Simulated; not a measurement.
# Si3C: one candidate of a structure search, part 3 of 4

Aim: relax a trial structure of Si3C and see where it ends.

DFT PBE, scalar-relativistic, plane waves, PAW.

**7. Full relaxation**

The end of the coarse run is made exact in the group found at a tolerance of 0.06 Å and reduced to its primitive cell.

input.yaml

```yaml
crystal:
  lattice:
    - [2.6511745166, 0.0, 0.0]
    - [0.0, 2.6511745166, 0.0]
    - [0.0, 0.0, 7.1068134063]
  atoms:
    - { symbol: Si, position: [0.0, 0.0, 0.6681905945] }
    - { symbol: Si, position: [0.5, 0.5, 0.0] }
    - { symbol: Si, position: [0.0, 0.0, 0.3318094055] }
    - { symbol: C, position: [0.5, 0.5, 0.5] }
basis:
  ecutwfc: 420
kpoints:
  mp_grid: { grid: [18, 18, 8] }
hamiltonian:
  xc: pbe
scf:
  occupations: { method: gaussian, width: 0.1 }
output:
  forces: true
  stress: true
  eigenvalues: true
  write_density: true
  write_potential: true
  elf: true
  volumetric_format: npy
relax:
  adjacent_minimum: "off"
  f_tol: 0.01
  max_steps: 80
  cell: { stress_tol: 0.05 }
```

Command:

```
$ dft run input.yaml --threads 1 --pin off --max-ram 2560MiB --backend cpu --events-out ev --progress --plain --runs-dir out
```

The log of the run:

```text
Warning: RAYON_NUM_THREADS=1 ignored (pool sized by the plan → 1); use --threads N
Engine: dft, x86_64-unknown-linux-gnu
Pseudopotentials: kind: paw
Pseudopotential: Si, paw, valence charge 4, recommended cutoff 420 eV (normal), Si.paw
Pseudopotential: C, paw, valence charge 4, recommended cutoff 420 eV (normal), C.paw
Functional definition: PBE
  parameter kappa = 0.804
  parameter beta = 0.06672455060314922
  exchange = pbe_x(kappa = kappa, mu = beta*pi^2/3)
  correlation = pbe_c(beta = beta)
Crystal: 4 atoms, lattice volume = 49.952 Å³
Basis set: ecut = 420 eV, 987 PW (Γ), exchange–correlation on 36×36×96 points (8 copies of the dense FFT grid, shifted against one another)
Bands: 12, of which v1, the nominal top of the filled ones, is band 8 counted from 1 (7 counted from 0)
Symmetry: 16 space group operations
Space group: P4/mmm (ITA 123), of the structure as read, at distance tolerance 3.7e-5 Å
k-points: 275 of 2592
Non-local potential: Si, projectors of the file, l = 0: 2, l = 1: 2, l = 2: 2
Non-local potential: C, projectors of the file, l = 0: 2, l = 1: 2, l = 2: 1
PAW form: soft (Blöchl's): semilocal exchange-correlation on the pseudo side does not see the compensation charge
PAW one-centre angular grid: Si, 110 points (default); XC on 64 Gauss nodes
PAW one-centre angular grid: C, 110 points (default); XC on 64 Gauss nodes
Initial density: superposition of atomic densities (neutral atoms: chi_scale 0, normalization atom), corrected by the library's trained network
Initial wavefunctions: pseudopotential atomic-orbital guess
Functional: x = pbe(κ = 0.804, μ = 0.2195149727645171), c = pbe(β = 0.06672455060314922)
SCF iter   1: F=—  HF=-2153.788087 eV  |F-HF|=—  |Δ(HF+E_count)|=         —  Δρ=6.60e-3  dr2=1.50e-1  ethr=1.77e-3  ⟨swp⟩=5.3  Hψ=47254  notcnv=0  defer=7
automatic band count: the SCF goes on with 16 bands, as 12 were too few: the levels above may hold too much charge
preconditioner: auto → none  [metal: Δε(μ)=0.005 eV  Ē_g=11.050 eV  σ=0.100 eV  W_gap=0.03  n_scr=4 (ndim 8)  ℏωp=21.0 eV  f_vac=0.000  D(μ)=1.91/eV (n_scr^D=16)  sad-step TF]
SCF iter   2: F=—  HF=-2153.784087 eV  |F-HF|=—  |Δ(HF+E_count)|=   4.00e-3  Δρ=5.59e-3  dr2=1.23e-1  ethr=9.39e-4  ⟨swp⟩=1.0  Hψ=6600  notcnv=0  defer=20
SCF iter   3: F=—  HF=-2153.770692 eV  |F-HF|=—  |Δ(HF+E_count)|=   1.34e-2  Δρ=1.51e-3  dr2=6.02e-3  ethr=7.69e-4  ⟨swp⟩=2.0  Hψ=5188  notcnv=0  defer=20
SCF iter   4: F=—  HF=-2153.770230 eV  |F-HF|=—  |Δ(HF+E_count)|=   4.63e-4  Δρ=2.59e-4  dr2=1.85e-5  ethr=3.76e-5  ⟨swp⟩=1.2  Hψ=5290  notcnv=0  defer=71
SCF iter   5: F=—  HF=-2153.770309 eV  |F-HF|=—  |Δ(HF+E_count)|=   7.91e-5  Δρ=8.07e-5  dr2=4.25e-6  ethr=1.15e-7  ⟨swp⟩=2.5  Hψ=6221  notcnv=0  defer=212
SCF iter   6: F=-2153.770309 eV  HF=-2153.770309 eV  |F-HF|=4.34e-8  |Δ(HF+E_count)|=   7.19e-7  Δρ=1.51e-5  dr2=6.52e-8  ethr=6.25e-10  ⟨swp⟩=10.6  Hψ=30528  notcnv=0
SCF 1 converged in 6 iterations: F = -2153.770309 eV  dr2 = 6.52e-8
relax step   1: F+E_penalty+E_count = -2153.77030938 eV  Δ(F+E_penalty+E_count) = +0.000e0 eV  max|allowed force component| = 1.385e-1 eV/Å  Δτ_max = 0.0000 Å  P = -0.096 GPa  Ω = 49.952 Å³  (6 SCF iters, dr2 threshold 1.00e-7 eV, accepted)
Crystal: 4 atoms, lattice volume = 48.730 Å³
Basis set: ecut = 420 eV, 955 PW (Γ), exchange–correlation on 36×36×96 points (8 copies of the dense FFT grid, shifted against one another)
Bands: 16, of which v1, the nominal top of the filled ones, is band 8 counted from 1 (7 counted from 0)
Initial density: handed on by an earlier stage of this run
Initial wavefunctions: those handed on with the density
iter 1 solved again at ethr=2.72e-5 eV; its pass at ethr=3.10e-3 eV (dr2=4.35e-3 eV) is discarded
SCF iter   1: F=—  HF=-2153.813523 eV  |F-HF|=—  |Δ(HF+E_count)|=         —  Δρ=3.06e-3  dr2=4.20e-3  ethr=2.72e-5  ⟨swp⟩=1.4  Hψ=30205  notcnv=0
preconditioner: auto → none  [metal: Δε(μ)=0.001 eV  Ē_g=11.116 eV  σ=0.100 eV  W_gap=0.01  n_scr=4 (ndim 8)  ℏωp=21.3 eV  f_vac=0.000  D(μ)=1.94/eV (n_scr^D=16)]
SCF iter   2: F=—  HF=-2153.812696 eV  |F-HF|=—  |Δ(HF+E_count)|=   8.27e-4  Δρ=1.32e-3  dr2=7.61e-4  ethr=2.62e-5  ⟨swp⟩=1.0  Hψ=4400  notcnv=0
SCF iter   3: F=—  HF=-2153.812590 eV  |F-HF|=—  |Δ(HF+E_count)|=   1.06e-4  Δρ=1.57e-4  dr2=3.04e-5  ethr=4.76e-6  ⟨swp⟩=1.1  Hψ=4601  notcnv=0
SCF iter   4: F=—  HF=-2153.812644 eV  |F-HF|=—  |Δ(HF+E_count)|=   5.36e-5  Δρ=6.24e-5  dr2=1.70e-6  ethr=1.90e-7  ⟨swp⟩=2.0  Hψ=5625  notcnv=0
iter 5 did not close the SCF: its close was put off for the readings that it lacked (scf_convergence_deferred on its scf_iter line)
SCF iter   5: F=-2153.812644 eV  HF=-2153.812644 eV  |F-HF|=5.77e-9  |Δ(HF+E_count)|=   1.71e-7  Δρ=1.13e-5  dr2=4.72e-8  ethr=1.06e-8  ⟨swp⟩=1.1  Hψ=4615  notcnv=0
SCF iter   6: F=-2153.812644 eV  HF=-2153.812644 eV  |F-HF|=4.74e-10  |Δ(HF+E_count)|=   6.26e-9  Δρ=1.45e-6  dr2=1.14e-9  ethr=2.95e-10  ⟨swp⟩=5.6  Hψ=20947  notcnv=0
the search or the solves at the SCF's close seem to have found levels that the self-consistency loop had missed (the run counts 1). By its estimate they hold under 1e-12 electrons; where the run keeps them, the occupations were computed again with them
SCF 2 converged in 6 iterations: F = -2153.812644 eV  dr2 = 1.14e-9
relax step   2: F+E_penalty+E_count = -2153.81264412 eV  Δ(F+E_penalty+E_count) = -4.233e-2 eV  max|allowed force component| = 1.174e-1 eV/Å  Δτ_max = 0.0352 Å  P = +0.680 GPa  Ω = 48.730 Å³  energy of the carried Pulay correction = +8.263e-4 eV  (6 SCF iters, dr2 threshold 4.00e-7 eV, accepted)
Crystal: 4 atoms, lattice volume = 48.061 Å³
Basis set: ecut = 420 eV, 931 PW (Γ), exchange–correlation on 36×36×96 points (8 copies of the dense FFT grid, shifted against one another)
iter 1 solved again at ethr=2.04e-5 eV; its pass at ethr=3.10e-3 eV (dr2=3.27e-3 eV) is discarded
SCF iter   1: F=—  HF=-2153.844490 eV  |F-HF|=—  |Δ(HF+E_count)|=         —  Δρ=2.47e-3  dr2=3.03e-3  ethr=2.04e-5  ⟨swp⟩=1.8  Hψ=30090  notcnv=0
preconditioner: auto → none  [metal: Δε(μ)=0.012 eV  Ē_g=11.153 eV  σ=0.100 eV  W_gap=0.07  n_scr=4 (ndim 8)  ℏωp=21.4 eV  f_vac=0.000  D(μ)=1.61/eV (n_scr^D=8)]
SCF iter   2: F=—  HF=-2153.843922 eV  |F-HF|=—  |Δ(HF+E_count)|=   5.68e-4  Δρ=1.07e-3  dr2=4.65e-4  ethr=1.90e-5  ⟨swp⟩=1.0  Hψ=4400  notcnv=0
SCF iter   3: F=—  HF=-2153.843852 eV  |F-HF|=—  |Δ(HF+E_count)|=   6.99e-5  Δρ=1.07e-4  dr2=6.36e-6  ethr=2.91e-6  ⟨swp⟩=1.2  Hψ=4765  notcnv=0
SCF iter   4: F=—  HF=-2153.843912 eV  |F-HF|=—  |Δ(HF+E_count)|=   5.97e-5  Δρ=3.33e-5  dr2=7.76e-7  ethr=3.97e-8  ⟨swp⟩=2.7  Hψ=6518  notcnv=0
iter 5 did not close the SCF: its close was put off for the readings that it lacked (scf_convergence_deferred on its scf_iter line)
SCF iter   5: F=-2153.843912 eV  HF=-2153.843912 eV  |F-HF|=5.04e-9  |Δ(HF+E_count)|=   2.85e-8  Δρ=6.64e-6  dr2=1.90e-8  ethr=4.85e-9  ⟨swp⟩=1.1  Hψ=4581  notcnv=0
SCF iter   6: F=-2153.843912 eV  HF=-2153.843912 eV  |F-HF|=2.22e-10  |Δ(HF+E_count)|=   2.23e-9  Δρ=8.86e-7  dr2=4.55e-10  ethr=1.19e-10  ⟨swp⟩=5.2  Hψ=19273  notcnv=0
SCF 3 converged in 6 iterations: F = -2153.843912 eV  dr2 = 4.55e-10
relax step   3: F+E_penalty+E_count = -2153.84391194 eV  Δ(F+E_penalty+E_count) = -3.127e-2 eV  max|allowed force component| = 1.775e-1 eV/Å  Δτ_max = 0.0270 Å  P = +0.666 GPa  Ω = 48.061 Å³  energy of the carried Pulay correction = +1.287e-3 eV  (6 SCF iters, dr2 threshold 4.00e-7 eV, accepted)
[... from here on, the SCF cycles and remarks between the steps are left out ...]
relax step   4: F+E_penalty+E_count = -2153.89753540 eV  Δ(F+E_penalty+E_count) = -5.362e-2 eV  max|allowed force component| = 1.587e-1 eV/Å  Δτ_max = 0.0832 Å  P = +1.425 GPa  Ω = 46.350 Å³  energy of the carried Pulay correction = +2.496e-3 eV  (6 SCF iters, dr2 threshold 4.00e-7 eV, accepted)
relax step   5: F+E_penalty+E_count = -2153.90797878 eV  Δ(F+E_penalty+E_count) = -1.044e-2 eV  max|allowed force component| = 1.586e-1 eV/Å  Δτ_max = 0.0487 Å  P = +1.235 GPa  Ω = 45.795 Å³  energy of the carried Pulay correction = +2.897e-3 eV  (6 SCF iters, dr2 threshold 4.00e-7 eV, accepted)
relax step   6: F+E_penalty+E_count = -2153.91204634 eV  Δ(F+E_penalty+E_count) = -4.068e-3 eV  max|allowed force component| = 2.276e-2 eV/Å  Δτ_max = 0.0476 Å  P = -1.522 GPa  Ω = 47.348 Å³  energy of the carried Pulay correction = +1.786e-3 eV  (6 SCF iters, dr2 threshold 4.00e-7 eV, accepted)
relax step   7: F+E_penalty+E_count = -2153.91882442 eV  Δ(F+E_penalty+E_count) = -6.778e-3 eV  max|allowed force component| = 2.291e-2 eV/Å  Δτ_max = 0.0199 Å  P = -0.097 GPa  Ω = 46.535 Å³  energy of the carried Pulay correction = +2.363e-3 eV  (6 SCF iters, dr2 threshold 4.00e-7 eV, accepted)
relax step   8: F+E_penalty+E_count = -2153.91928575 eV  Δ(F+E_penalty+E_count) = -4.613e-4 eV  max|allowed force component| = 1.654e-2 eV/Å  Δτ_max = 0.0040 Å  P = +0.263 GPa  Ω = 46.437 Å³  energy of the carried Pulay correction = +2.433e-3 eV  (6 SCF iters, dr2 threshold 4.00e-7 eV, accepted)
relax step   9: F+E_penalty+E_count = -2153.91950776 eV  Δ(F+E_penalty+E_count) = -2.220e-4 eV  max|allowed force component| = 4.270e-3 eV/Å  Δτ_max = 0.0015 Å  P = +0.015 GPa  Ω = 46.519 Å³  energy of the carried Pulay correction = +2.375e-3 eV  (6 SCF iters, dr2 threshold 4.00e-7 eV, accepted)
relax step  10: F+E_penalty+E_count = -2153.91950492 eV  Δ(F+E_penalty+E_count) = +2.837e-6 eV  max|allowed force component| = 1.077e-3 eV/Å  Δτ_max = 0.0011 Å  P = -0.011 GPa  Ω = 46.540 Å³  energy of the carried Pulay correction = +2.360e-3 eV  (6 SCF iters, accepted)
relax step  11: F+E_penalty+E_count = -2153.92042118 eV  Δ(F+E_penalty+E_count) = -9.163e-4 eV  max|allowed force component| = 9.735e-4 eV/Å  Δτ_max = 0.0000 Å  P = +0.014 GPa  Ω = 46.540 Å³  stress off target by 9.00e-2 GPa  SCF on the basis re-selected at this cell (its energy is not comparable with the rows above)  (6 SCF iters)
relax step  12: F+E_penalty+E_count = -2153.92044104 eV  Δ(F+E_penalty+E_count) = -1.985e-5 eV  max|allowed force component| = 3.768e-5 eV/Å  Δτ_max = 0.0008 Å  P = +0.002 GPa  Ω = 46.537 Å³  energy of the carried Pulay correction = +3.093e-6 eV  (6 SCF iters, accepted)
iter 1 solved again at ethr=5.30e-8 eV; its pass at ethr=3.10e-3 eV (dr2=8.48e-6 eV) is discarded
SCF iter   1: F=—  HF=-2153.920400 eV  |F-HF|=—  |Δ(HF+E_count)|=         —  Δρ=2.84e-6  dr2=2.15e-9  ethr=5.30e-8  ⟨swp⟩=3.0  Hψ=36802  notcnv=0
preconditioner: auto → none  [metal: Δε(μ)=0.029 eV  Ē_g=11.216 eV  σ=0.100 eV  W_gap=0.16  n_scr=4 (ndim 8)  ℏωp=21.8 eV  f_vac=0.000  D(μ)=1.18/eV (n_scr^D=4)]
SCF iter   2: F=—  HF=-2153.920435 eV  |F-HF|=—  |Δ(HF+E_count)|=   3.43e-5  Δρ=1.48e-6  dr2=6.60e-10  ethr=1.34e-11  ⟨swp⟩=3.3  Hψ=8618  notcnv=0
SCF iter   3: F=—  HF=-2153.920435 eV  |F-HF|=—  |Δ(HF+E_count)|=  8.37e-11  Δρ=1.01e-6  dr2=2.58e-10  ethr=4.12e-12  ⟨swp⟩=1.0  Hψ=4400  notcnv=0
iter 4 did not close the SCF: its close was put off for the readings that it lacked (scf_convergence_deferred on its scf_iter line)
SCF iter   4: F=-2153.920435 eV  HF=-2153.920435 eV  |F-HF|=5.46e-12  |Δ(HF+E_count)|=  1.70e-10  Δρ=1.39e-7  dr2=1.15e-11  ethr=1.61e-12  ⟨swp⟩=2.1  Hψ=6277  notcnv=0
iter 5 did not close the SCF: its close was put off for the readings that it lacked (scf_convergence_deferred on its scf_iter line)
SCF iter   5: F=-2153.920435 eV  HF=-2153.920435 eV  |F-HF|=5.46e-12  |Δ(HF+E_count)|=  3.64e-12  Δρ=1.32e-7  dr2=8.83e-12  ethr=1.00e-12  ⟨swp⟩=1.0  Hψ=4400  notcnv=0
iter 6 did not close the SCF: its close was put off for the readings that it lacked (scf_convergence_deferred on its scf_iter line)
SCF iter   6: F=-2153.920435 eV  HF=-2153.920435 eV  |F-HF|=9.09e-13  |Δ(HF+E_count)|=    0.00e0  Δρ=5.24e-8  dr2=1.25e-12  ethr=1.00e-12  ⟨swp⟩=1.0  Hψ=4400  notcnv=0
iter 7 did not close the SCF: its close was put off for the readings that it lacked (scf_convergence_deferred on its scf_iter line)
SCF iter   7: F=-2153.920435 eV  HF=-2153.920435 eV  |F-HF|=1.36e-12  |Δ(HF+E_count)|=  4.55e-13  Δρ=1.66e-8  dr2=1.05e-13  ethr=1.00e-12  ⟨swp⟩=1.0  Hψ=4400  notcnv=0
SCF iter   8: F=-2153.920435 eV  HF=-2153.920435 eV  |F-HF|=0.00e0  |Δ(HF+E_count)|=    0.00e0  Δρ=6.57e-9  dr2=1.76e-14  ethr=1.00e-12  ⟨swp⟩=2.4  Hψ=12260  notcnv=0
SCF 13 converged in 8 iterations: F = -2153.920435 eV  dr2 = 1.76e-14
relax step  13: F+E_penalty+E_count = -2153.92043465 eV  Δ(F+E_penalty+E_count) = +6.388e-6 eV  max|allowed force component| = 3.728e-5 eV/Å  Δτ_max = 0.0000 Å  P = +0.002 GPa  Ω = 46.537 Å³  stress off target by 4.33e-3 GPa  SCF on the basis re-selected at this cell (its energy is not comparable with the rows above)  (8 SCF iters)
basis re-selected at this cell: Δ(F+E_penalty+E_count) = +6.388e-6 eV, ΔP = -0.000 GPa vs the last step (what re-selecting the basis moved, of the pressure what is left beyond the Pulay correction that the steps carried, after the strain that the cell walked since its last selection, with what the two solves' SCF thresholds leave and, on support functions, any second-order correction that the steps lacked; it is no measure of the basis error at this ecutwfc). This SCF's stress stands 4.33e-3 GPa from its target on what of the cell is left free (relax.cell.stress_tol is 5.00e-2 GPa) and its largest allowed force component is 3.73e-5 eV/Å (relax.f_tol is 1.00e-2 eV/Å): within both
SCF converged after 8 iterations
Free energy (F): -2153.920435 eV
Harris-Foulkes:  -2153.920435 eV  (|F-HF|=0.00e0)
Internal energy: -2153.914518 eV  (E = F + TS)
E sigma→0 (E₀):  -2153.917476 eV
Entropy (-TS):   -0.005917 eV (-1.479 meV/atom)
Fermi energy:    11.776137 eV
--- Per-component energies (eV) ---
  E_band       = 87.728809
  E_kinetic    = 212.042893
  E_local      = -95.850574  (includes V_loc(G=0)·N_el)
  E_nonlocal   = 102.085014
  E_hartree    = 42.447923
  E_xc         = -216.916622
  E_vxc        = -204.286350  (∫ρ·V_xc dr)
  E_paw        = -1634.716380  (= ΣΔE_a)
  E_vpaw       = -11.158048  (= ΣTr[D̂ρ^β])
  E_aug_tail   = 0.000026  (compensation charges beyond the density's cutoff)
  E_ewald      = -563.006798
  E_smearing   = -0.005917  (= −TS)
  E_closure    = 0.000000  (closes the sum)
  Σ components = -2153.920435   (vs F -2153.920435, Δ=0.00e0)
--- Forces (eV/Å), atoms counted from 1 ---
  atom   1  Si    -0.00000000     0.00000000     0.00003728
  atom   2  Si    -0.00000000     0.00000000     0.00000000
  atom   3  Si    -0.00000000     0.00000000    -0.00003728
  atom   4  C      0.00000000     0.00000000     0.00000000
  max |Σ_I F_I| component: 6.94e-18 eV/Å
--- Stress (GPa, compression-positive) ---
        0.004328       0.000000       0.000000
        0.000000       0.004328       0.000000
        0.000000       0.000000      -0.001412
  P = ⅓ Tr σ = 0.0024 GPa (0.024 kbar)
--- Band table (eV; the first three rows and the last of 275) ---
  k-point 0: bands = ["-4.7595", "-0.4160", "0.2033", "9.3416", "10.3948", "10.3948", "11.1428", "13.3843", "15.8155", "16.1467", "16.1467", "17.6108", "17.6108", "18.3584", "19.2745", "19.5406"]
  k-point 1: bands = ["-4.7313", "-0.9400", "0.8641", "8.4369", "10.3998", "10.3998", "11.9866", "13.4634", "15.8747", "15.9650", "15.9650", "17.9127", "17.9127", "18.2779", "18.6497", "19.7256"]
  k-point 2: bands = ["-4.6579", "-1.5308", "1.8752", "7.0258", "10.4119", "10.4119", "12.8779", "13.9717", "15.6596", "15.6596", "16.0522", "17.9197", "18.2290", "18.5684", "18.5684", "20.0853"]
  k-point 274: bands = ["2.4901", "4.4334", "4.4334", "5.7081", "6.9939", "7.0193", "7.0193", "8.0683", "11.2057", "12.8968", "13.0129", "13.0239", "13.0239", "13.5094", "13.5094", "16.2558"]
--- Relaxed structure (11 steps of the walk, 11 accepted, 2 SCFs on fresh bases) ---
  F+E_penalty+E_count = -2153.92043465 eV   max|allowed force component| = 3.728e-5 eV/Å   (the final SCF, on the basis selected at the relaxed cell)
  cell:  # Å, volume = 46.5368 Å³
    - [2.750519335374994, 3.119445996963192e-34, 0.0]
    - [3.119445996963192e-34, 2.750519335374994, 0.0]
    - [0.0, 0.0, 6.151300639672851]
  atoms:
    - { symbol: Si, position: [1.8978705429442946e-34, -2.9219154466879034e-35, 0.6912211344533078] }
    - { symbol: Si, position: [0.5, 0.5, -3.6613951502631713e-19] }
    - { symbol: Si, position: [1.954623984093923e-34, -2.467887917490876e-35, 0.30877886554669215] }
    - { symbol: C, position: [0.5, 0.5, 0.5] }
```

It took 2.6 min on 1 thread of Intel Xeon at 2.70GHz, shared host; peak memory 0.52 GiB.

The steps of the relaxation:

```
step  E - E(step 1) (eV/cell)  largest force component (eV/Å)  pressure (GPa)  volume (Å³)
   1                   0.0000                          0.1385           -0.10        49.95
   2                  -0.0423                          0.1174            0.68        48.73
   3                  -0.0736                          0.1775            0.67        48.06
   4                  -0.1272                          0.1587            1.42        46.35
   5                  -0.1377                          0.1586            1.23        45.80
   6                  -0.1417                          0.0228           -1.52        47.35
   7                  -0.1485                          0.0229           -0.10        46.54
   8                  -0.1490                          0.0165            0.26        46.44
   9                  -0.1492                          0.0043            0.01        46.52
  10                  -0.1492                          0.0011           -0.01        46.54
  11                  -0.1501                          0.0010            0.01        46.54
  12                  -0.1501                          0.0000            0.00        46.54
  13                  -0.1501                          0.0000            0.00        46.54
```

Step 1 is the start. Steps 11, 13 each repeat the geometry before them on a plane-wave basis chosen anew, so the energy can jump there without any move.

|  | before | after | change |
| --- | --- | --- | --- |
| a (Å) | 2.651 | 2.751 | +3.7 % |
| b (Å) | 2.651 | 2.751 | +3.7 % |
| c (Å) | 7.107 | 6.151 | -13.4 % |
| volume (Å³/atom) | 12.49 | 11.63 | -6.8 % |
| shortest distance (Å) | 2.223 | 2.273 | +2.2 % |
| space group (0.01 Å) | P4/mmm | P4/mmm | same |

Forces and stress were held to the start's 16 operations: a distortion of lower symmetry was not tested.

Density in a lattice plane of the grid's cell (edges 2.75 and 6.15 Å, at 0.500 of the third edge), which holds Si and C.

Ten even steps from '0' (0.04 e/Å³) to '9' (1.61 e/Å³):
```
1121101121
1112212211
1111111111
1111111111
1110000011
1111111111
1111222111
1123565321
1136999631
1137999731
1136999631
1123565321
1111222111
1111111111
1110000011
1111111111
1111111111
1112212211
1121101121
1121000121
```
Columns run along the first of these edges and rows up along the second, over one cell in 10 and 20 even steps from the bottom left corner. Atoms in the plane (fractional): Si at (0.50, 1.00), C at (0.50, 0.50).

ELF in the same plane.

Ten even steps from '0' (0.04) to '9' (0.75):
```
5787555787
5689767986
4567777765
4444444444
4432111234
4433222334
3346777643
2369999963
1389737983
0389404983
1389737983
2369999963
3346777643
4433222334
4432111234
4444444444
4567777765
5689767986
5787555787
6786696687
```
Columns run along the first of these edges and rows up along the second, over one cell in 10 and 20 even steps from the bottom left corner. Atoms in the plane (fractional): Si at (0.50, 1.00), C at (0.50, 0.50).

Both are smooth fields of the valence electrons: close to the nuclei they are not physical.

Outside the cores ELF peaks at 0.79 in the shell around C, 0.6 Å from C; 0.73 on the Si–Si line, 0.9 Å from Si.

**8. Changed: xc_grid 4, mp_grid.grid [9, 9, 4]**

input.yaml

```yaml
crystal:
  lattice:
    - [2.7505193354, 0.0, 0.0]
    - [0.0, 2.7505193354, 0.0]
    - [0.0, 0.0, 6.1513006397]
  atoms:
    - { symbol: Si, position: [0.0, 0.0, 0.6912211345] }
    - { symbol: Si, position: [0.5, 0.5, 0.0] }
    - { symbol: Si, position: [0.0, 0.0, 0.3087788655] }
    - { symbol: C, position: [0.5, 0.5, 0.5] }
basis:
  ecutwfc: 420
  xc_grid: 4
kpoints:
  mp_grid: { grid: [9, 9, 4] }
hamiltonian:
  xc: pbe
scf:
  occupations: { method: gaussian, width: 0.1 }
output:
  forces: true
  eigenvalues: true
  stress: true
```

Command:

```
$ dft run input.yaml --threads 1 --pin off --max-ram 2560MiB --backend cpu --events-out ev --progress --plain --runs-dir out
```

The log of the run, cut to the lines that bear on the results:

```text
Warning: RAYON_NUM_THREADS=1 ignored (pool sized by the plan → 1); use --threads N
[...]
[... 4 set-up lines as earlier in the session ...]
[...]
Crystal: 4 atoms, lattice volume = 46.537 Å³
[...]
  atom   4  C      0.00000000     0.00000000     0.00000000
[...]
--- Stress (GPa, compression-positive) ---
        1.026228       0.000000       0.000000
        0.000000       1.026228       0.000000
        0.000000       0.000000      -0.685115
  P = ⅓ Tr σ = 0.4558 GPa (4.558 kbar)
--- Band table (eV; the first three rows and the last of 45) ---
  k-point 0: bands = ["-4.7384", "-0.4206", "0.1980", "9.3463", "10.4281", "10.4281", "11.1420", "13.4199", "15.8140", "16.1362", "16.1362", "17.6038", "17.6038", "18.3646", "19.2679", "19.5273"]
[...]
```

It took 2.4 s on 1 thread of Intel Xeon at 2.70GHz, shared host; peak memory 0.37 GiB.

```csv
run,ending,energy change,pressure (GPa),gap (eV),force (eV/Å),cycles,time
step 7,converged,0,0.0,0.00,0.00,-,2.6 min
variant,converged,-5.4 meV/atom,0.5,0.00,0.21,6,2.4 s
```

Changing the numerical grids and k-point mesh moves the energy by -5.4 meV/atom, and the pressure goes from 0.0 to 0.5 GPa and the largest force goes from 0.00 to 0.21 eV/Å. Of the settings changed, the mesh is the one that moves energies this far. The variant is not converged in its settings.

(Part 3 of 4 ends here.)
